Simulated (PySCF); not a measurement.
# One shape, several levels: triplet HBr

Wanted: a comparison of 6 runs (UHF/3-21G, U-wB97X/cc-pVTZ, UBHLYP/cc-pVTZ, UM06-L/cc-pVTZ, UPBE/cc-pVTZ, UCCSD(T)/cc-pVTZ) of triplet HBr. 

The results are computed with PySCF 2.14.0.

4 further runs of the same task are left out: 4 set aside as unsound or not needed. Runs told in other sessions of the task aren't counted.

### 1 The molecule

The species is HBr (2 atoms), meant as a triplet with charge 0. As SMILES of the parent species, `Br`. Geometry: relaxed at GFN2-xTB. That shape belongs to the parent species and isn't relaxed for this state.

Bond lengths: Br1–H2 1.401 Å.

### 2 A single-point energy at UHF/3-21G (run 1)

run.py

```python
from pyscf import gto

mol = gto.Mole()
mol.atom = [
    ('Br', (-0.594900, 0.214950, -0.300840)),
    ('H', (0.594900, -0.214950, 0.300840)),
]
mol.verbose = 3
mol.spin = 2
mol.charge = 0
mol.basis = '3-21g'
mol.max_memory = 1860
mol.build()

hf = mol.UHF()
hf.conv_tol = 1e-10
hf.kernel()
if not hf.converged:
    hf = hf.newton().run(hf.mo_coeff, hf.mo_occ)

etot = hf.e_tot
print('Final energy', etot)
```

Command:

```console
$ OMP_NUM_THREADS=1 python run.py
```

The log of the run:

```text
WARN: HOMO 0.0837611833325935 >= LUMO -0.42661925174073

converged SCF energy = -2560.38224840633  <S^2> = 2.001112  2S+1 = 3.0007412
Final energy -2560.382248406334
```

It took 0.4 s on 1 thread of AMD EPYC 9R45 (Zen 5), shared host; peak memory 0.12 GiB.

### 3 The energy at U-wB97X/cc-pVTZ (run 2)

job.py

```python
from pyscf import gto, dft

mol = gto.M(
    atom='''
Br      -0.594900       0.214950      -0.300840
H        0.594900      -0.214950       0.300840
''',
    max_memory=1860,
    spin=2,
    basis='cc-pvtz',
    charge=0,
    verbose=3,
)

mf = dft.UKS(mol)
mf.xc = 'wb97x'
mf.grids.level = 5
mf.conv_tol = 1e-10
mf.kernel()
if not mf.converged:
    mf = mf.newton().run(mf.mo_coeff, mf.mo_occ)

e_final = mf.e_tot
print('E = %.10f Eh' % e_final)
```

Command:

```console
$ OMP_NUM_THREADS=1 python job.py
```

The log of the run:

```text
WARN: HOMO 0.0312816052138194 >= LUMO -0.39213268393888

WARN: HOMO -0.186547894982778 >= LUMO -0.227131702214715

WARN: HOMO -0.172727603916691 >= LUMO -0.189781243534676

WARN: HOMO -0.170483761902332 >= LUMO -0.177872408716622

WARN: HOMO -0.171432910777416 >= LUMO -0.178211494713008

WARN: HOMO -0.171278609878582 >= LUMO -0.177868926793832

WARN: HOMO -0.171303229127049 >= LUMO -0.177670539217299

WARN: HOMO -0.171294959600655 >= LUMO -0.177646997357365

WARN: HOMO -0.171289737330281 >= LUMO -0.177639937740242

WARN: HOMO -0.171289685398921 >= LUMO -0.177640249187621

WARN: HOMO -0.171289608207554 >= LUMO -0.177640062657682

WARN: HOMO -0.171289601685217 >= LUMO -0.17764002861855

converged SCF energy = -2574.58789435826  <S^2> = 2.0035926  2S+1 = 3.0023941
E = -2574.5878943583 Eh
```

Wall time 5.7 s (1 thread of AMD EPYC 9R45 (Zen 5), shared host); peak memory 0.28 GiB.

Run 3 isn't shown in full; the table further down has it.

### 4 A single-point energy at UM06-L/cc-pVTZ (run 4)

input.py

```python
from pyscf import gto, dft

molecule = gto.M(
    atom='Br -0.594900 0.214950 -0.300840; H 0.594900 -0.214950 0.300840',
    verbose=3,
    basis='cc-pvtz',
    charge=0,
    max_memory=1860,
    spin=2,
)

calc0 = dft.UKS(molecule, xc='m06-l')
calc0.grids.level = 5
calc0.conv_tol = 1e-10
calc0.kernel()
if not calc0.converged:
    calc0 = calc0.newton().run(calc0.mo_coeff, calc0.mo_occ)

e_final = calc0.e_tot
print('Final energy', e_final)
```

Command:

```console
$ OMP_NUM_THREADS=1 python input.py
```

The log of the run:

```text
WARN: HOMO -0.022301132712605 >= LUMO -0.301028952325683

WARN: HOMO -0.0649321337458177 >= LUMO -0.328359727921836

WARN: HOMO -0.0637326740657649 >= LUMO -0.292587508294102

WARN: HOMO -0.0654572485559211 >= LUMO -0.287176123008592

WARN: HOMO -0.0658405984434687 >= LUMO -0.286892865378106

WARN: HOMO -0.0653372159658439 >= LUMO -0.28670566465293

WARN: HOMO -0.0653255816491161 >= LUMO -0.286615601765225

WARN: HOMO -0.0653290307325367 >= LUMO -0.286631799860697

WARN: HOMO -0.0653265365217175 >= LUMO -0.286626801894736

WARN: HOMO -0.0653272454534104 >= LUMO -0.28662761475227

WARN: HOMO -0.0653271308521717 >= LUMO -0.286627479580417

converged SCF energy = -2574.46901353713  <S^2> = 2.0053195  2S+1 = 3.0035442
Final energy -2574.469013537125
```

It took 3.6 s on 1 thread of AMD EPYC 9R45 (Zen 5), shared host; peak memory 0.32 GiB.

Run 5 isn't shown in full; the table further down has it.

### 5 The energy at UCCSD(T)/cc-pVTZ (run 6)

geometry.xyz

```xyz
2

Br    -0.594900     0.214950    -0.300840
H      0.594900    -0.214950     0.300840
```

run.py

```python
from pyscf import gto, scf, cc

molecule = gto.M(
    atom='geometry.xyz',
    spin=2,
    verbose=3,
    max_memory=1860,
    basis='cc-pvtz',
)

calc0 = scf.UHF(molecule)
calc0.conv_tol = 1e-10
calc0.kernel()
if not calc0.converged:
    calc0 = calc0.newton().run(calc0.mo_coeff, calc0.mo_occ)

mycc = cc.CCSD(calc0, frozen=9)
mycc.kernel()
e_t = mycc.ccsd_t()
energy = mycc.e_tot + e_t
print('E = %.10f Eh' % energy)
```

Command:

```console
$ OMP_NUM_THREADS=1 python run.py
```

The log of the run:

```text
WARN: HOMO 0.0659845665325163 >= LUMO -0.398763054203317

converged SCF energy = -2572.82721374698  <S^2> = 2.0129143  2S+1 = 3.0085972
E(UCCSD) = -2573.05925221473  E_corr = -0.2320384677493645
UCCSD(T) correction = -0.00719043751460722
E = -2573.0664426522 Eh
```

Run time: 3.9 s. Hardware: 1 thread of AMD EPYC 9R45 (Zen 5), shared host; peak memory 0.32 GiB.

### 6 All runs side by side

```
run             level  integration grid  frozen core orbitals   energy (Eh)  dipole moment (D) of the reference  HOMO energy (eV)   ⟨S²⟩  wall time
  1         UHF/3-21G                 –                     –  -2560.382248                                1.37             -4.85  2.001      0.4 s
  2   U-wB97X/cc-pVTZ                 5                     –  -2574.587894                                1.41             -4.66  2.004      5.7 s
  3    UBHLYP/cc-pVTZ                 5                     –  -2574.558390                                1.33             -3.60  2.005      2.2 s
  4    UM06-L/cc-pVTZ                 5                     –  -2574.469014                                1.31             -1.78  2.005      3.6 s
  5      UPBE/cc-pVTZ                 5                     –  -2574.179472                                1.32             -1.83  2.003      2.2 s
  6  UCCSD(T)/cc-pVTZ                 –                     9  -2573.066443                                1.41             -5.22  2.013      3.9 s
```

### 7 Results

| quantity | value |
| --- | --- |
| run 6: total energy | -2573.06644 Eh |
| run 6: dipole moment (Hartree–Fock density) | 1.41 D |
| run 6: HOMO energy (Hartree–Fock orbitals) (highest over α and β) | -5.22 eV |
| run 6: LUMO energy (Hartree–Fock orbitals) (lowest over α and β) | -2.09 eV |
| run 6: correlation energy (9 core orbitals frozen) | -239.2 mEh |
| run 6: (T) correction | -7.19 mEh |
| run 6: ⟨S²⟩ of the reference determinant | 2.013 |
| run 6: T1 diagnostic | 0.007 |

What this shows: Over runs 1, 2, 3, 4, 5 the dipole moment (its size) runs from 1.31 D (UM06-L/cc-pVTZ) to 1.41 D (U-wB97X/cc-pVTZ). Totals of different functionals can't be ranked against each other. All runs together took 18 s, the longest 5.7 s.

Huber and Herzberg's tables give the ground state of this molecule as 1Σ+; the runs here treat another spin state.
